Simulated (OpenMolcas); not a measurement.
# A workflow on CH5AlO2 (SMILES C[Al](O)O), part 2 of 3

OpenMolcas 26.06.

## Step 5: The energy along one coordinate at SC-NEVPT2(2,2)/ANO-R1 (sfX2C, RICD fitting, pt2 variant SC-NEVPT2) (run 4)

File step4.input:

```
>>> COPY $CurrDir/step2.RasOrb $Project.RasOrb
>>> ForEach K in (1, 2, 3, 4, 5, 6, 7, 8, 9)
&GATEWAY
Coord
$CurrDir/point$K.xyz
Basis
ANO-R1
Group
NoSym
RICD
&SEWARD
&RASSCF
FileOrb
$Project.RasOrb
Spin
1
Nactel
2 0 0
Inactive
19
Ras2
2
OrbListing
Nothing
OrbAppear
Compact
&CASPT2
SC-NEVPT2
Frozen
8
>>> EndDo
```

The run is started by

```bash
$ export MOLCAS_MEM=1860
$ pymolcas step4.input > step4.log
```

The log of the run:

```text
--- Start Module: gateway ---

                                              &GATEWAY

                       available to each process: 1.9 GB of memory, 1 thread

++    Symmetry information:
      ---------------------

                    Character Table for C1

                             E
                    a        1  x, y, xy, Rz, z, xz, Ry, yz, Rx, I
--

++    Basis set information:
      ----------------------

      Basis set label: C.ANO-R...3S2P1D.

      Electronic valence basis set:
      ------------------
      Associated Effective Charge   6.000000 au
      Associated Actual Charge      6.000000 au
      Nuclear Model: Finite nucleus - Gaussian distribution
        Gaussian exponent, Xi/bohr**(-2):  6.80775E+08

      Shell  nPrim  nBasis  Cartesian Spherical Contaminant
         s      12       3        X
         p       7       2        X
         d       3       1                 X

      Basis set label: AL.ANO-R...4S3P1D.

      Electronic valence basis set:
      ------------------
      Associated Effective Charge  13.000000 au
      Associated Actual Charge     13.000000 au
      Nuclear Model: Finite nucleus - Gaussian distribution
        Gaussian exponent, Xi/bohr**(-2):  4.43360E+08

      Shell  nPrim  nBasis  Cartesian Spherical Contaminant
         s      16       4        X
         p      11       3        X
         d       7       1                 X

      Basis set label: O.ANO-R...3S2P1D.

      Electronic valence basis set:
      ------------------
      Associated Effective Charge   8.000000 au
      Associated Actual Charge      8.000000 au
      Nuclear Model: Finite nucleus - Gaussian distribution
        Gaussian exponent, Xi/bohr**(-2):  5.86314E+08

      Shell  nPrim  nBasis  Cartesian Spherical Contaminant
         s      13       3        X
         p       8       2        X
         d       4       1                 X

      Basis set label: H.ANO-R...2S1P.

      Electronic valence basis set:
      ------------------
      Associated Effective Charge   1.000000 au
      Associated Actual Charge      1.000000 au
      Nuclear Model: Finite nucleus - Gaussian distribution
        Gaussian exponent, Xi/bohr**(-2):  2.12482E+09

      Shell  nPrim  nBasis  Cartesian Spherical Contaminant
         s       7       2        X
         p       4       1        X
--

++    Molecular structure info:
      -------------------------

                    ************************************************
                    **** Cartesian Coordinates / bohr, angstrom ****
                    ************************************************

     Center  Label                x              y              z                     x              y              z
        1      C1              -0.085565       2.022209      -2.142623             -0.045279       1.070107      -1.133827
        2      AL2             -0.040552      -0.647464       0.351287             -0.021459      -0.342623       0.185893
        3      O3               1.771752      -3.236313      -0.201175              0.937571      -1.712583      -0.106457
[... 5 lines of this table left out ...]
        9      H9              -1.897869      -1.524939       4.355295             -1.004309      -0.806963       2.304723

                    ***************************************
                    *    InterNuclear Distances / bohr    *
                    ***************************************

               1 C1            2 AL2           3 O3            4 O4            5 H5            6 H6
    1 C1       0.000000
    2 AL2      3.653596        0.000000
    3 O3       5.905159        3.208084        0.000000
    4 O4       5.918750        3.208490        5.620558        0.000000
[... 4 lines of this table left out ...]
    9 H9       7.621656        4.500186        6.095600        1.803881        8.807490        7.849726

               7 H7            8 H8            9 H9
    7 H7       0.000000
    8 H8       8.246246        0.000000
    9 H9       8.773721        6.037854        0.000000

                    *******************************************
                    *    InterNuclear Distances / angstrom    *
                    *******************************************

               1 C1            2 AL2           3 O3            4 O4            5 H5            6 H6
    1 C1       0.000000
    2 AL2      1.933400        0.000000
    3 O3       3.124875        1.697645        0.000000
    4 O4       3.132068        1.697860        2.974271        0.000000
[... 4 lines of this table left out ...]
    9 H9       4.033207        2.381396        3.225653        0.954573        4.660723        4.153896

               7 H7            8 H8            9 H9
    7 H7       0.000000
    8 H8       4.363725        0.000000
    9 H9       4.642853        3.195095        0.000000

                    **************************************
                    *    Valence Bond Angles / degree    *
                    **************************************
                          Atom centers                 Phi
                      5 H5       1 C1       6 H6       108.41
                      5 H5       1 C1       7 H7       106.76
                      6 H6       1 C1       7 H7       107.91
--

            Nuclear Potential Energy            158.81058409 au

--- Stop Module: gateway /rc=_RC_ALL_IS_WELL_ ---

--- Start Module: seward ---

                                              &SEWARD

                       available to each process: 1.9 GB of memory, 1 thread

[... 116 lines left out ...]
                                         RASSCF iterations: Energy and convergence statistics
[... 22 lines left out ...]
      conf/sym  11     Coeff  Weight
[... 24 lines left out ...]
      Final state energy(ies):
[... 87 lines left out ...]
      Spin density orbitals for root   1 are written to the SPDORB.1 file
[... 93 lines left out ...]
      Reference energy:        -433.1433432281
[... 16 lines left out ...]
      Total energy:            -433.7173780339
[... 292 lines left out ...]
      Convergence after 10 iterations
[... 16 lines left out ...]
      Natural orbitals and occupation numbers for root  1
[... 23 lines left out ...]
::    RASSCF root number  1 Total energy:   -433.15475429
[... 96 lines left out ...]
 ###    WARNING: User changed nr of frozen orbitals.                         ###
[... 84 lines left out ...]
      Total energy:            -433.7285062512
[... 15 lines left out ...]
      Reference weight:           0.85343
[... 298 lines left out ...]
      Note: transformation to natural orbitals
[... 12 lines left out ...]
      *                                                    Final results                                                     *
[... 20 lines left out ...]
      Von Neumann Entropy (Root   1) =  0.09331
[... 141 lines left out ...]
      Imaginary shift                            0.00
[... 40 lines left out ...]
      Reference weight:           0.85285
[... 27 lines left out ...]
::    SC-NEVPT2 Root  1     Total energy:   -433.72387791
[... 287 lines left out ...]
      printout of CI-coefficients larger than  0.05 for root  1
[... 12 lines left out ...]
++    Final optimization conditions:
[... 46 lines left out ...]
      Dipole Moment (debye):
[... 130 lines left out ...]
 Compute H0 matrices for state    1
[... 29 lines left out ...]
  FINAL SC-NEVPT2 RESULT:
[... 218 lines left out ...]
      Nuclear repulsion energy =  156.78971657
[... 90 lines left out ...]
      energy=    -433.097508
[... 15 lines left out ...]
      RASSCF energy for state  1                   -433.09750767
[... 96 lines left out ...]
      Natural orbitals for root   1 are written to the RASORB.1 file
[... 92 lines left out ...]
  FINAL PC-NEVPT2 RESULT:
[... 15 lines left out ...]
      Reference energy:        -433.0975076668
[... 283 lines left out ...]
                                         RASSCF iterations: Energy and convergence statistics
[... 22 lines left out ...]
      conf/sym  11     Coeff  Weight
[... 24 lines left out ...]
      Final state energy(ies):
[... 87 lines left out ...]
      Spin density orbitals for root   1 are written to the SPDORB.1 file
[... 93 lines left out ...]
      Reference energy:        -433.0593705411
[... 16 lines left out ...]
      Total energy:            -433.6261355924
[... 290 lines left out ...]
      Convergence after 12 iterations
[... 16 lines left out ...]
      Natural orbitals and occupation numbers for root  1
[... 23 lines left out ...]
::    RASSCF root number  1 Total energy:   -433.02674051
[... 96 lines left out ...]
 ###    WARNING: User changed nr of frozen orbitals.                         ###
[... 84 lines left out ...]
      Total energy:            -433.5901353905
[... 15 lines left out ...]
      Reference weight:           0.85342
[... 296 lines left out ...]
      Note: transformation to natural orbitals
[... 12 lines left out ...]
      *                                                    Final results                                                     *
[... 20 lines left out ...]
      Von Neumann Entropy (Root   1) =  0.82269
[... 141 lines left out ...]
      Imaginary shift                            0.00
[... 40 lines left out ...]
      Reference weight:           0.85439
[... 27 lines left out ...]
::    SC-NEVPT2 Root  1     Total energy:   -433.56424485
[... 285 lines left out ...]
      printout of CI-coefficients larger than  0.05 for root  1
[... 12 lines left out ...]
++    Final optimization conditions:
[... 46 lines left out ...]
      Dipole Moment (debye):
[... 11 lines left out ...]
      LoProp population analysis for root number:  1
      -----------------------------------------------

++    LoProp analysis:
      ----------------

++    Static properties:
      ------------------

      LoProp Charges per center

                   C1       AL2      O3       O4       H5       H6       H7       H8       H9
      Nuclear      6.0000  13.0000   8.0000   8.0000   1.0000   1.0000   1.0000   1.0000   1.0000
      Electronic  -6.7601 -11.9113  -8.8281  -8.8308  -1.0146  -0.7479  -0.7510  -0.5792  -0.5771

      Total       -0.7601   1.0887  -0.8281  -0.8308  -0.0146   0.2521   0.2490   0.4208   0.4229
--

      Natural Bond Order analysis for root number:  1

++    Natural Bond Order analysis
      ---------------------------
      Based on LoProp computed density
      -------------------------------------------------------------------------------------
      Atom A       Atom B       Bond Order
      -------------------------------------------------------------------------------------
      NBO located      0.997 non-bonded electrons on atom C1
      NBO located      0.992 non-bonded electrons on atom AL2
      NBO located      1.000 non-bonded electrons on atom AL2
      NBO located      0.997 non-bonded electrons on atom AL2
      NBO located      0.998 non-bonded electrons on atom AL2
      NBO located      0.997 non-bonded electrons on atom AL2
      NBO located      0.999 non-bonded electrons on atom O3
      NBO located      0.999 non-bonded electrons on atom O4
      The remaining   14.262 electrons are to be considered as diffuse
--

--

      Average orbitals are written to the RASORB file
      Natural orbitals for root   1 are written to the RASORB.1 file
      Spin density orbitals for root   1 are written to the SPDORB.1 file

--- Stop Module: rasscf /rc=_RC_ALL_IS_WELL_ ---
--- Module rasscf spent 2 seconds ---

--- Start Module: caspt2 ---

                                              &CASPT2

                       available to each process: 1.9 GB of memory, 1 thread

 ###############################################################################
 ###    WARNING: User changed nr of frozen orbitals.                         ###
 ###############################################################################

++    Wave function specifications:
      -----------------------------

      Number of closed shell electrons          22
      Number of electrons in active shells       2
      Max number of holes in RAS1 space          0
      Max number of electrons in RAS3 space      0
      Number of inactive orbitals               11
      Number of active orbitals                  2
      Number of secondary orbitals              64
      Spin quantum number                      0.0
      State symmetry                             1
      Number of CSFs                             3
      Number of CASSCF root(s) available         1
      NEVPT2 state passed to geometry opt.       1
      A file JOBMIX will be created
      This is a CASSCF or RASSCF reference function
--

++    Orbital specifications:
      -----------------------

      Symmetry species                           1
                                                 a
      Frozen orbitals                            8
      Inactive orbitals                         11
      Active orbitals                            2
      Secondary orbitals                        64
      Deleted orbitals                           0
      Number of basis functions                 85
--

++    NEVPT2 specifications:
      ----------------------

      Type of calculation                        SS-NEVPT2
      Internal contraction for energies          partially and strongly contracted
                                                 (PC-NEVPT2 and SC-NEVPT2)
      Denominator threshold for SC-NEVPT2        1.00E-09
      Fock operator                              state-specific
      0th-order Hamiltonian                      DYALL
      IPEA shift                                 0.00
      Real shift                                 0.00
      Imaginary shift                            0.00
      The input orbitals will be transformed to quasi-canonical
--

--------------------------------------------------------------------------------
 Estimated memory requirements:
  POLY3 :                   250070
  RHS:                      548276
  SIGMA :                   524560
  PRPCTL:                        0
 Available workspace:    232485612

++ NEVPT2 computation for group   1

********************************************************************************
 Multi-State initialization phase begins for group   1
--------------------------------------------------------------------------------
********************************************************************************
 Compute H0 matrices for state    1
--------------------------------------------------------------------------------
--------------------------------------------------------------------------------
 H0 matrices have been computed.

********************************************************************************
  NEVPT2 EQUATION SOLUTION
--------------------------------------------------------------------------------

  Total nr of NEVPT2 parameters:
   Before reduction:      368501
   After  reduction:      358872

 Variance of |WF0>:       2.2056903556
-----------------------------------------------------------------------------------------------------------------------------

  FINAL PC-NEVPT2 RESULT:

      Reference energy:        -432.9936952743
      E2 (Non-variational):      -0.5584925157
      E2 (Variational):          -0.5584925157
      Total energy:            -433.5521877900
      Residual norm:              0.0000000000
      Reference weight:           0.85514

      Contributions to the PC-NEVPT2 correlation energy
      Active & Virtual Only:         -0.0001644814
      One Inactive Excited:          -0.0374713194
      Two Inactive Excited:          -0.5208567149

  FINAL SC-NEVPT2 RESULT:

      Reference energy:        -432.9936952743
      E2 (Non-variational):      -0.5584525035
      E2 (Variational):          -0.5584525035
      Total energy:            -433.5521477778
      Residual norm:              0.0000000000
      Reference weight:           0.85522

      Contributions to the SC-NEVPT2 correlation energy
      Active & Virtual only:         -0.0001644983
      One Inactive Excited:          -0.0374320992
      Two Inactive Excited:          -0.5208559061

   (Skip denominator check etc. with SC-NEVPT2 wavefunction)

   (Skipping property calculation,
    use PROP keyword to activate)
--

  Total SC-NEVPT2 energies:
::    SC-NEVPT2 Root  1     Total energy:   -433.55214778

  A NEW JOBIPH FILE NAMED 'JOBMIX' IS PREPARED.
********************************************************************************
--- Stop Module: caspt2 /rc=_RC_ALL_IS_WELL_ ---

>>> END FOREACH

.##################.
.# Happy landing! #.
.##################.

    Timing: Wall=49.74 User=45.92 System=3.72
```

Wall time 50 s (1 thread of Arm Neoverse V2, shared host); peak memory 0.087 GiB.

The scan, from its lowest point:

```
H5–C1 (Å)  energy (kJ/mol)
    0.984             29.1
    1.093              0.0
    1.203             12.0
    1.367             66.7
    1.585            160.2
    1.858            268.7
    2.186            363.4
    2.624            431.2
    3.280            462.9
```

[end of part 2 of 3]
